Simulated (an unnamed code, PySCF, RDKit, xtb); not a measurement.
**Isomers of C2H10OSi2, a sample narrowed down**

A sample of isomers of C2H10OSi2 is drawn. Aim: find which of them has the lowest free energy at 298.15 K, then its properties. The sample is small against all isomers, and the most stable one of this formula need not be in it.

The funnel: GFN2-xTB relaxations, single points with a density functional, relaxations at B3LYP-D3(BJ)/def2-SVP, harmonic vibrations (at GFN2-xTB), and a last energy at a higher level. All values are calculated.

## Step 1: Candidates

Isomers were taken from a list of plausible structures; this is a sample, not all of them. That gives 11 candidates.

```
label                  SMILES     spin
 c050       OCC([SiH3])[SiH3]  singlet
 c080       C[Si@H](O)C[SiH3]  singlet
 c235         CO[SiH2]C[SiH3]  singlet
 c267         [SiH3]CCO[SiH3]  singlet
 c273        C[SiH](C)O[SiH3]  singlet
 c413         O[SiH2]CC[SiH3]  singlet
 c485       COC([SiH3])[SiH3]  singlet
 c492         CCO[SiH2][SiH3]  singlet
 c541         C[SiH2]O[SiH2]C  singlet
 c816        C[SiH](C)[SiH2]O  singlet
 c939  C[C@@H]([SiH3])[SiH2]O  singlet
```

Candidates are built by distance geometry, with a force field where one applies, in up to four conformers (letters a to d).

## Step 2: Cheap relaxation of all starts

All 29 starts are relaxed the same way. One of them, c816a (taken from a list of plausible isomers, embedded by distance geometry and MMFF94), in full:

start.xyz reads:

```xyz
15
c816a
C     -0.161085    -3.140331     2.517548
C      0.776948    -2.410368    -0.299793
O     -0.347836     0.705606     1.721834
Si     1.106643    -2.267783     1.478859
Si     1.090073     0.012100     2.078131
H     -1.214647    -2.698685     2.342828
H      0.002347    -2.982014     3.573404
H     -0.241535    -4.179876     2.253508
H      2.424666    -2.849303     1.822645
H      0.782339    -3.455840    -0.615171
H      1.556929    -1.904939    -0.887691
H     -0.197265    -2.014935    -0.588523
H      1.379496     0.191528     3.481294
H      2.141069     0.713083     1.317174
H     -0.401498     1.647800     1.920586
```

On the command line:

```
$ xtb start.xyz --gfn 2 --opt
```

The log of the run, shortened:

```text
* xtb version 6.7.1
[...]
          :  # basis functions                  42          :
[...]
          :  # electrons                        32          :
[...]
          :  Hamiltonian                  GFN2-xTB          :
[...]
          :  net charge                          0          :
          :  unpaired electrons                  0          :
[...]
   *** convergence criteria satisfied after 14 iterations ***
[...]
   *** GEOMETRY OPTIMIZATION CONVERGED AFTER 10 ITERATIONS ***
[...]
   *** convergence criteria satisfied after 3 iterations ***
[...]
         ::                     SUMMARY                     ::
         :::::::::::::::::::::::::::::::::::::::::::::::::::::
         :: total energy             -16.931254121768 Eh    ::
         :: gradient norm              0.000673033540 Eh/a0 ::
         :: HOMO-LUMO gap              4.647487797867 eV    ::
         ::.................................................::
         :: SCC energy               -17.121133570719 Eh    ::
         :: -> isotropic ES            0.047439346795 Eh    ::
         :: -> anisotropic ES          0.005210689222 Eh    ::
         :: -> anisotropic XC          0.006048196567 Eh    ::
         :: -> dispersion             -0.009408058780 Eh    ::
         :: repulsion energy           0.189879448951 Eh    ::
         :: add. restraining           0.000000000000 Eh    ::
         :: total charge              -0.000000000000 e     ::
         :::::::::::::::::::::::::::::::::::::::::::::::::::::
[...]
        16        2.0000           -0.3543829              -9.6432 (HOMO)
        17                         -0.1835908              -4.9958 (LUMO)
[...]
          | TOTAL ENERGY              -16.931254121768 Eh   |
          | GRADIENT NORM               0.000673033540 Eh/α |
          | HOMO-LUMO GAP               4.647487797867 eV   |
           -------------------------------------------------
[...]
```

## Step 3: Distinct minima at GFN2-xTB

29 of the 29 relaxations converged. 29 distinct structures remain, the lowest 22 here:

```
label  start            SMILES after     spin  energy (kcal/mol)
c541c  drawn         C[SiH2]O[SiH2]C  singlet                0.0
c541b  drawn         C[SiH2]O[SiH2]C  singlet                0.0
c541a  drawn         C[SiH2]O[SiH2]C  singlet                0.1
c273b  drawn        C[SiH](C)O[SiH3]  singlet                0.3
c273a  drawn        C[SiH](C)O[SiH3]  singlet                0.3
c267b  drawn         [SiH3]CCO[SiH3]  singlet               31.5
c267a  drawn         [SiH3]CCO[SiH3]  singlet               32.5
c492a  drawn         CCO[SiH2][SiH3]  singlet               38.3
c939c  drawn  C[C@@H]([SiH3])[SiH2]O  singlet               38.6
c939b  drawn  C[C@@H]([SiH3])[SiH2]O  singlet               38.9
c413a  drawn         O[SiH2]CC[SiH3]  singlet               39.1
c413d  drawn         O[SiH2]CC[SiH3]  singlet               39.3
c492b  drawn         CCO[SiH2][SiH3]  singlet               39.4
c413c  drawn         O[SiH2]CC[SiH3]  singlet               39.4
c939a  drawn  C[C@@H]([SiH3])[SiH2]O  singlet               39.5
c413b  drawn         O[SiH2]CC[SiH3]  singlet               39.5
c235b  drawn         CO[SiH2]C[SiH3]  singlet               40.6
c235c  drawn         CO[SiH2]C[SiH3]  singlet               41.2
c235a  drawn         CO[SiH2]C[SiH3]  singlet               42.1
c080d  drawn       C[Si@H](O)C[SiH3]  singlet               42.3
c080b  drawn       C[Si@H](O)C[SiH3]  singlet               42.9
c080c  drawn       C[Si@H](O)C[SiH3]  singlet               43.0
```

## Step 4: Screening with a density functional

A choice of the minima (the low ones first, few conformers of a pattern, up to a cap) and the lowest that fell apart get a single point at r2SCAN-D4/def2-SVP on the tight-binding geometry, and one at HF/STO-3G for comparison. The lowest singlets are also tried as triplets at the same geometry (label ending in t). The first, c541c:

input.yaml reads:

```yaml
crystal:
  periodic: [false, false, false]
  atoms:
    - {symbol: C, position_ang: [-1.491933, -0.943117, 2.438920]}
    - {symbol: C, position_ang: [0.021740, -0.965272, -1.394632]}
    - {symbol: O, position_ang: [0.363190, 0.695722, 0.946399]}
    - {symbol: Si, position_ang: [-0.416751, 0.617681, 2.366399]}
    - {symbol: Si, position_ang: [0.790913, 0.583247, -0.614089]}
    - {symbol: H, position_ang: [-2.230277, -0.955848, 1.640831]}
    - {symbol: H, position_ang: [-2.027593, -1.004767, 3.381854]}
    - {symbol: H, position_ang: [-0.892442, -1.845089, 2.342886]}
    - {symbol: H, position_ang: [0.644826, 0.586059, 3.373327]}
    - {symbol: H, position_ang: [-1.240435, 1.825933, 2.454054]}
    - {symbol: H, position_ang: [2.252294, 0.505931, -0.595459]}
    - {symbol: H, position_ang: [0.299056, 1.798932, -1.266689]}
    - {symbol: H, position_ang: [0.358362, -1.871654, -0.897011]}
    - {symbol: H, position_ang: [0.291176, -1.048764, -2.443366]}
    - {symbol: H, position_ang: [-1.063642, -0.944789, -1.335661]}
basis:
  gaussian: {orbitals: def2-SVP}
scf: {lower_state_search: "off"}
total_charge: 0
hamiltonian: {xc: r2scan, dispersion: d4}
```

On the command line:

```
$ dft run input.yaml --threads 2 --pin off --max-ram 4350MiB --events-out events.jsonl --progress --plain --runs-dir runs
```

The log of the run, shortened:

```text
Warning: RAYON_NUM_THREADS=2 ignored (pool sized by the plan → 2); use --threads N
Functional definition: r2SCAN
  name "r2SCAN"
[...]
1431 factors; their error is unknown
[...]
mean field -20029.83857703 eV, -736.0829909935 hartree, gradient 2.5e-6 eV, S^2 0.000000; 0 other end points of the search recorded, 0 dependent functions left out
reference -20029.83858950 eV, -736.0829914518 hartree; 29, 29 occupied and 99, 99 virtual orbitals, 1431 factors
Total energy: -20029.92340602 eV, -736.0861084014 hartree
Checks for a lower state left out: stability, starts, cluster_reference, orbital_swaps, neighbouring_geometries, increment
```

Wall time 2.6 s (2 threads of Intel Xeon at 2.70GHz, shared host).

Relative energies in kcal/mol, each column from its lowest structure that stays in one piece:

| label | SMILES | spin | GFN2-xTB | HF/STO-3G | r2SCAN-D4/def2-SVP |
| --- | --- | --- | --- | --- | --- |
| c541b | C[SiH2]O[SiH2]C | singlet | 0.0 | 0.7 | 0.0 |
| c541c | C[SiH2]O[SiH2]C | singlet | 0.0 | 0.6 | 0.0 |
| c273a | C[SiH](C)O[SiH3] | singlet | 0.3 | 0.8 | 0.2 |
| c273b | C[SiH](C)O[SiH3] | singlet | 0.3 | 0.0 | 0.2 |
| c273at | C[SiH](C)O[SiH3] | triplet | – | – | 160.2 |
| c541bt | C[SiH2]O[SiH2]C | triplet | – | – | 164.0 |

## Step 5: Third filter: density-functional geometries

3 candidates are relaxed at B3LYP-D3(BJ)/def2-SVP (chosen among the lowest in one piece, one conformer a pattern, with other spins of them). The first, c541b:

input.yaml reads:

```yaml
crystal:
  periodic: [false, false, false]
  atoms:
    - {symbol: C, position_ang: [0.710915, 1.700513, 0.826904]}
    - {symbol: C, position_ang: [-2.809350, -2.244841, -0.428877]}
    - {symbol: O, position_ang: [-1.738273, 0.345365, 0.194645]}
    - {symbol: Si, position_ang: [-0.927955, 0.977655, 1.447587]}
    - {symbol: Si, position_ang: [-2.278422, -0.535545, -1.053473]}
    - {symbol: H, position_ang: [1.331003, 0.937987, 0.362571]}
    - {symbol: H, position_ang: [1.280809, 2.137300, 1.641216]}
    - {symbol: H, position_ang: [0.544233, 2.478845, 0.086833]}
    - {symbol: H, position_ang: [-0.695068, -0.103230, 2.410467]}
    - {symbol: H, position_ang: [-1.814532, 2.011038, 1.984263]}
    - {symbol: H, position_ang: [-3.408281, 0.226601, -1.588822]}
    - {symbol: H, position_ang: [-1.180096, -0.646610, -2.018113]}
    - {symbol: H, position_ang: [-3.598857, -2.167035, 0.314505]}
    - {symbol: H, position_ang: [-1.979742, -2.775188, 0.031909]}
    - {symbol: H, position_ang: [-3.182265, -2.860673, -1.242080]}
basis:
  gaussian:
    orbitals: def2-SVP
scf:
  lower_state_search: off
relax:
  f_tol: 0.006
hamiltonian:
  xc: {name: B3LYP}
  dispersion: d3bj
```

On the command line:

```
$ dft run input.yaml --threads 2 --pin off --max-ram 4350MiB --events-out events.jsonl --progress --plain --runs-dir runs
```

The log of the run, shortened:

```text
Warning: RAYON_NUM_THREADS=2 ignored (pool sized by the plan → 2); use --threads N
[...]
Functional definition: B3LYP
  name "B3LYP"
[...]
1352 factors; integrals over basis functions are off by at most 3.4e-4 eV
[...]
mean field -20035.05824657 eV, -736.2748103112 hartree, gradient 4.4e-6 eV, S^2 0.000000; 0 other end points of the search recorded, 0 dependent functions left out
[...]
Atom 11 at    -1.111395    -0.587669    -1.948941 Å, force     0.000341    -0.000161    -0.000220 eV/Å
Atom 12 at    -3.610797    -2.135248     0.284440 Å, force    -0.000683     0.000585     0.000365 eV/Å
Atom 13 at    -1.894433    -2.611608     0.191817 Å, force     0.001702    -0.001678     0.001548 eV/Å
Atom 14 at    -2.970675    -2.882925    -1.204493 Å, force    -0.000317    -0.000665    -0.001770 eV/Å
Dipole moment:     0.145154    -0.130214     0.001689 e Å
Checks for a lower state left out: stability, starts, cluster_reference, orbital_swaps, neighbouring_geometries, increment
```

Run time: 57 s. Hardware: 2 threads of Intel Xeon at 2.70GHz, shared host.

Energy change by step (eV): 0.0000, -0.1423, -0.1575, -0.1584, -0.1587, -0.1626, -0.1617, -0.1647, -0.1658, -0.1667, -0.1670, -0.1672, -0.1672, -0.1673.

After the run. Bond lengths: C1–Si4 1.875 Å, O3–Si4 1.662 Å, C2–Si5 1.875 Å, O3–Si5 1.662 Å, C1–H6 1.102 Å, C1–H7 1.103 Å, C1–H8 1.102 Å, Si4–H9 1.496 Å, Si4–H10 1.490 Å, Si5–H11 1.490 Å, Si5–H12 1.496 Å, C2–H13 1.102 Å, C2–H14 1.102 Å, C2–H15 1.103 Å. Some angles: C1–Si4–O3 110.6°, Si4–O3–Si5 147.7°, C2–Si5–O3 110.6°, C1–Si4–H9 109.8°, C1–Si4–H10 110.4°, O3–Si4–H9 109.5°, O3–Si4–H10 107.7°, Si4–C1–H6 111.0°, Si4–C1–H7 110.6°, Si4–C1–H8 110.8°.

## Step 6: After refinement

| label | spin | r2SCAN-D4/def2-SVP (kcal/mol) | B3LYP-D3(BJ)/def2-SVP, relaxed (kcal/mol) | time | note |
| --- | --- | --- | --- | --- | --- |
| c273a | singlet | 0.2 | 0.0 | 59 s |  |
| c541b | singlet | 0.0 | 0.1 | 57 s |  |
| c273at | triplet | 160.2 | 93.9 | 7.3 min | fell apart (C[SiH](C)O[SiH2].[H]) |

c273a: Bond lengths: C1–Si4 1.875 Å, C2–Si4 1.878 Å, O3–Si4 1.669 Å, O3–Si5 1.651 Å, C1–H6 1.102 Å, C1–H7 1.103 Å, C1–H8 1.102 Å, Si4–H9 1.492 Å, C2–H10 1.103 Å, C2–H11 1.103 Å, C2–H12 1.102 Å, Si5–H13 1.494 Å, Si5–H14 1.492 Å, Si5–H15 1.489 Å. Some angles: C1–Si4–C2 111.2°, C1–Si4–O3 109.0°, C2–Si4–O3 109.6°, Si4–O3–Si5 150.5°, C1–Si4–H9 109.9°, C2–Si4–H9 110.0°, O3–Si4–H9 107.0°, Si4–C1–H6 110.9°, Si4–C1–H7 110.9°, Si4–C1–H8 110.9°.

c541b: Bond lengths: C1–Si4 1.875 Å, O3–Si4 1.662 Å, C2–Si5 1.875 Å, O3–Si5 1.662 Å, C1–H6 1.102 Å, C1–H7 1.103 Å, C1–H8 1.102 Å, Si4–H9 1.496 Å, Si4–H10 1.490 Å, Si5–H11 1.490 Å, Si5–H12 1.496 Å, C2–H13 1.102 Å, C2–H14 1.102 Å, C2–H15 1.103 Å. Some angles: C1–Si4–O3 110.6°, Si4–O3–Si5 147.7°, C2–Si5–O3 110.6°, C1–Si4–H9 109.8°, C1–Si4–H10 110.4°, O3–Si4–H9 109.5°, O3–Si4–H10 107.7°, Si4–C1–H6 111.0°, Si4–C1–H7 110.6°, Si4–C1–H8 110.8°.

c273at: Bond lengths: C1–Si4 1.877 Å, C2–Si4 1.875 Å, O3–Si4 1.675 Å, O3–Si5 1.657 Å, C1–H6 1.102 Å, C1–H7 1.103 Å, C1–H8 1.103 Å, Si4–H9 1.491 Å, C2–H10 1.103 Å, C2–H11 1.102 Å, C2–H12 1.102 Å, Si5–H13 1.504 Å, Si5–H15 1.498 Å. Some angles: C1–Si4–C2 111.4°, C1–Si4–O3 109.4°, C2–Si4–O3 109.0°, Si4–O3–Si5 148.8°, C1–Si4–H9 110.1°, C2–Si4–H9 110.1°, O3–Si4–H9 106.6°, Si4–C1–H6 111.1°, Si4–C1–H7 110.9°, Si4–C1–H8 110.9°.

## Step 7: Are they minima? Harmonic frequencies

The lowest few in one piece go on as finalists (c273at drops out). In this search the thermal terms come from GFN2-xTB at its own nearest minimum. The first, c273a:

start.xyz reads:

```xyz
15
c273a
C     -1.383769    -0.971285     1.701254
C      1.439198     0.200638     2.197602
O     -0.510604     1.499319     0.485823
Si     0.041164    -0.003035     0.960825
Si    -0.702521     3.115367     0.766395
H     -2.219515    -1.049781     0.987745
H     -1.067141    -1.993178     1.968614
H     -1.760349    -0.481525     2.614284
H      0.541281    -0.692481    -0.263851
H      1.847056    -0.780997     2.490822
H      1.088522     0.707464     3.111832
H      2.263661     0.796445     1.774050
H      0.392125     3.632310     1.642567
H     -2.009612     3.374498     1.438524
H     -0.672758     3.847750    -0.530010
```

On the command line:

```
$ xtb start.xyz --gfn 2 --ohess tight
```

The log of the run, shortened:

```text
[...]
         ::                     SUMMARY                     ::
         :::::::::::::::::::::::::::::::::::::::::::::::::::::
         :: total energy             -17.005800048573 Eh    ::
         :: gradient norm              0.000147216446 Eh/a0 ::
         :: HOMO-LUMO gap              5.603285130460 eV    ::
         ::.................................................::
         :: SCC energy               -17.198963889031 Eh    ::
         :: -> isotropic ES            0.051334560448 Eh    ::
         :: -> anisotropic ES          0.005599158076 Eh    ::
         :: -> anisotropic XC          0.005457644288 Eh    ::
         :: -> dispersion             -0.009356437738 Eh    ::
         :: repulsion energy           0.193163840457 Eh    ::
         :: add. restraining           0.000000000000 Eh    ::
         :: total charge               0.000000000000 e     ::
         :::::::::::::::::::::::::::::::::::::::::::::::::::::
[...]
          | TOTAL ENERGY              -17.005800048603 Eh   |
          | TOTAL ENTHALPY            -16.886038303214 Eh   |
          | TOTAL FREE ENERGY         -16.930328682900 Eh   |
          | GRADIENT NORM               0.000146782742 Eh/α |
[...]
```

## Step 8: Thermal terms of the finalists

As xtb prints them, at 298.15 K, with its own treatment of low modes:

```
label            SMILES     spin  lowest mode (cm⁻¹)  zero-point (kcal/mol)  G − E (kcal/mol)
c273a  C[SiH](C)O[SiH3]  singlet                 20i                   68.8              47.4
c541b   C[SiH2]O[SiH2]C  singlet                 10i                   68.9              47.3
```

c541b, c273a keep an imaginary mode, a small one that points to a nearly free motion; the harmonic terms are rough for it.

## Step 9: The final energy

Single points at CCSD(T)/def2-SVP + MP2/def2-TZVPP - MP2/def2-SVP on the refined geometries decide the order.

c273a, CCSD(T)/def2-SVP:

input.yaml reads:

```yaml
basis:
  gaussian:
    orbitals: def2-SVP
crystal:
  periodic: [false, false, false]
  atoms:
    - {symbol: C, position_ang: [-1.383769, -0.971285, 1.701254]}
    - {symbol: C, position_ang: [1.439198, 0.200638, 2.197602]}
    - {symbol: O, position_ang: [-0.510604, 1.499319, 0.485823]}
    - {symbol: Si, position_ang: [0.041164, -0.003035, 0.960825]}
    - {symbol: Si, position_ang: [-0.702521, 3.115367, 0.766395]}
    - {symbol: H, position_ang: [-2.219515, -1.049781, 0.987745]}
    - {symbol: H, position_ang: [-1.067141, -1.993178, 1.968614]}
    - {symbol: H, position_ang: [-1.760349, -0.481525, 2.614284]}
    - {symbol: H, position_ang: [0.541281, -0.692481, -0.263851]}
    - {symbol: H, position_ang: [1.847056, -0.780997, 2.490822]}
    - {symbol: H, position_ang: [1.088522, 0.707464, 3.111832]}
    - {symbol: H, position_ang: [2.263661, 0.796445, 1.774050]}
    - {symbol: H, position_ang: [0.392125, 3.632310, 1.642567]}
    - {symbol: H, position_ang: [-2.009612, 3.374498, 1.438524]}
    - {symbol: H, position_ang: [-0.672758, 3.847750, -0.530010]}
correlation:
  method: ccsd_t
  frozen_orbitals: {O: 1, H: 0, Si: 5, C: 1}
```

On the command line:

```
$ dft run input.yaml --threads 2 --pin off --max-ram 4350MiB --events-out events.jsonl --progress --plain --runs-dir runs
```

The log of the run, shortened:

```text
Warning: RAYON_NUM_THREADS=2 ignored (pool sized by the plan → 2); use --threads N
Functional definition: HF
  name "HF"
[...]
1270 factors; integrals over basis functions are off by at most 1.2e-3 eV
[...]
mean field -19975.77435967 eV, -734.0961676519 hartree, gradient 2.5e-6 eV, S^2 0.000000; 0 other end points of the search recorded, 0 dependent functions left out
13 core orbitals not correlated: weight in the atoms' cores, before any rotation towards them, 1.000 or more for the frozen orbitals, at most 0.000 for the correlated occupied ones
reference -19975.77435967 eV, -734.0961676519 hartree; 16, 16 occupied and 99, 99 virtual orbitals, 1270 factors
second order -18.31606053 eV of doubles, -0.00000000 eV of singles
cycle   1  -19.55079838 eV  change    -1.2e0 eV  update   1.0e-1
[...]
cycle   8  -20.22031630 eV  change    4.3e-6 eV  update   2.4e-5
perturbative correction -0.50113864 eV, -0.0184165052 hartree
Total energy: -19996.49581461 eV, -734.8576670754 hartree
```

It took 16 s on 2 threads of Intel Xeon at 2.70GHz, shared host; peak memory 0.77 GiB.

## Step 10: c273a at MP2/def2-TZVPP

input.yaml reads:

```yaml
basis:
  gaussian:
    orbitals: def2-TZVPP
crystal:
  periodic: [false, false, false]
  atoms:
    - symbol: C
      position_ang: [-1.383769, -0.971285, 1.701254]
    - symbol: C
      position_ang: [1.439198, 0.200638, 2.197602]
    - symbol: O
      position_ang: [-0.510604, 1.499319, 0.485823]
    - symbol: Si
      position_ang: [0.041164, -0.003035, 0.960825]
    - symbol: Si
      position_ang: [-0.702521, 3.115367, 0.766395]
    - symbol: H
      position_ang: [-2.219515, -1.049781, 0.987745]
    - symbol: H
      position_ang: [-1.067141, -1.993178, 1.968614]
    - symbol: H
      position_ang: [-1.760349, -0.481525, 2.614284]
    - symbol: H
      position_ang: [0.541281, -0.692481, -0.263851]
    - symbol: H
      position_ang: [1.847056, -0.780997, 2.490822]
    - symbol: H
      position_ang: [1.088522, 0.707464, 3.111832]
    - symbol: H
      position_ang: [2.263661, 0.796445, 1.774050]
    - symbol: H
      position_ang: [0.392125, 3.632310, 1.642567]
    - symbol: H
      position_ang: [-2.009612, 3.374498, 1.438524]
    - symbol: H
      position_ang: [-0.672758, 3.847750, -0.530010]
magnetization:
  spin_polarized: false
correlation:
  method: mp2
  frozen_orbitals: {O: 1, H: 0, Si: 5, C: 1}
```

On the command line:

```
$ dft run input.yaml --threads 2 --pin off --max-ram 4350MiB --events-out events.jsonl --progress --plain --runs-dir runs
```

The log of the run, shortened:

```text
Warning: RAYON_NUM_THREADS=2 ignored (pool sized by the plan → 2); use --threads N
[... 2 set-up lines as earlier in the session ...]
[...]
1804 factors; integrals over basis functions are off by at most 1.1e-3 eV
[...]
mean field -19986.61299522 eV, -734.4944801613 hartree, gradient 2.7e-6 eV, S^2 0.000000; 0 other end points of the search recorded, 0 dependent functions left out
13 core orbitals not correlated: weight in the atoms' cores, before any rotation towards them, 1.000 or more for the frozen orbitals, at most 0.000 for the correlated occupied ones
reference -19986.61299522 eV, -734.4944801613 hartree; 16, 16 occupied and 288, 288 virtual orbitals, 1804 factors
second order -22.95864838 eV of doubles, -0.00000000 eV of singles
Total energy: -20009.57164360 eV, -735.3381949275 hartree
```

Run time: 12 s. Hardware: 2 threads of Intel Xeon at 2.70GHz, shared host; peak memory 0.93 GiB.

[end of part 1 of 2]
